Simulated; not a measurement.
**Tm2Ta: one candidate of a structure search**

The task: take a trial cell of Tm2Ta to zero force and stress.

Program: an electronic-structure code. Level of theory: DFT PBE, scalar-relativistic, plane waves, PAW; 4f electrons in the core of a trivalent norm-conserving potential. These are calculated values, not measurements.

## Step 1: The structure to begin with

The structure is cubic, space group F-43m (No. 216). Conventional cell: a = 6.470 Å, b = 6.470 Å, c = 6.470 Å, α = 90.00°, β = 90.00°, γ = 90.00°. Tm (site symmetry -43m) is surrounded by 4 Ta at 2.80 Å and 4 Tm at 2.80 Å. Tm (site symmetry -43m) has 4 Tm at 2.80 Å in its first shell of neighbours. Ta (site symmetry -43m) has 4 Tm at 2.80 Å in its first shell of neighbours.

Structure file:

```
CELL_PARAMETERS angstrom
0.00000 3.23512 3.23512
3.23512 0.00000 3.23512
3.23512 3.23512 0.00000
ATOMIC_POSITIONS crystal
Tm 0.00000 0.00000 0.00000
Tm 0.25000 0.25000 0.25000
Ta 0.75000 0.75000 0.75000
```

A structure generator made this guess: random cell by space group and Wyckoff sites (F-43m, No. 216). Its size is a rough estimate.

## Step 2: A first look at the guess

File input.yaml:

```yaml
crystal:
  lattice:
    - [0.0, 3.2351196, 3.2351196]
    - [3.2351196, 0.0, 3.2351196]
    - [3.2351196, 3.2351196, 0.0]
  atoms:
    - { symbol: Tm, position: [0.0, 0.0, 0.0] }
    - { symbol: Tm, position: [0.25, 0.25, 0.25] }
    - { symbol: Ta, position: [0.75, 0.75, 0.75] }
basis:
  ecutwfc: 690
kpoints:
  mp_grid: { grid: [6, 6, 6] }
hamiltonian:
  xc: pbe
  pseudopotentials:
    kind: paw
    paw: { Tm: "pseudopotentials/pbe/nc/lanthanide_3plus/Tm.nc.paw" }
scf:
  occupations: { method: gaussian, width: 0.1 }
  lower_state_search: "off"
output:
  forces: true
  stress: true
  eigenvalues: true
```

Run with:

```console
$ dft run input.yaml --threads 1 --pin off --max-ram 2560MiB --backend cpu --events-out ev --progress --plain --runs-dir out
```

The log of the run (excerpt; [...] marks lines left out):

```text
[...]
SCF converged after 8 iterations
Free energy (F): -12423.315314 eV
[...]
E sigma→0 (E₀):  -12423.306044 eV
Entropy (-TS):   -0.018541 eV (-6.180 meV/atom)
Fermi energy:    13.776266 eV
[...]
--- Forces (eV/Å), atoms counted from 1 ---
  atom   1  Tm    -0.00000000     0.00000000     0.00000000
  atom   2  Tm     0.00000000    -0.00000000    -0.00000000
  atom   3  Ta    -0.00000000     0.00000000     0.00000000
[...]
--- Stress (GPa, compression-positive) ---
       17.406778       0.000000       0.000000
       -0.000000      17.406778      -0.000000
        0.000000      -0.000000      17.406778
  P = ⅓ Tr σ = 17.4068 GPa (174.068 kbar)
--- Band table (eV; the first three rows and the last of 16) ---
  k-point 0: bands = ["-53.5614", "-38.0438", "-37.3085", "-20.1482", "-20.1482", "-20.1482", "-11.2774", "-11.2774", "-11.2774", "-10.1939", "-10.1939", "-10.1939", "7.8045", "11.5333", "11.5333", "13.5056", "13.5056", "13.5056", "15.1452", "15.1452", "15.1452", "19.1347"]
[...]
```

It took 4.8 s on 1 thread of Arm Neoverse V1, shared host; peak memory 0.31 GiB.

From the probe: pressure 17.4 GPa, largest force 0.00 eV/Å, gap on this mesh none (metal). A guess like this is first relaxed loosely on the coarse mesh.

(Continued in part 2 of 3.)
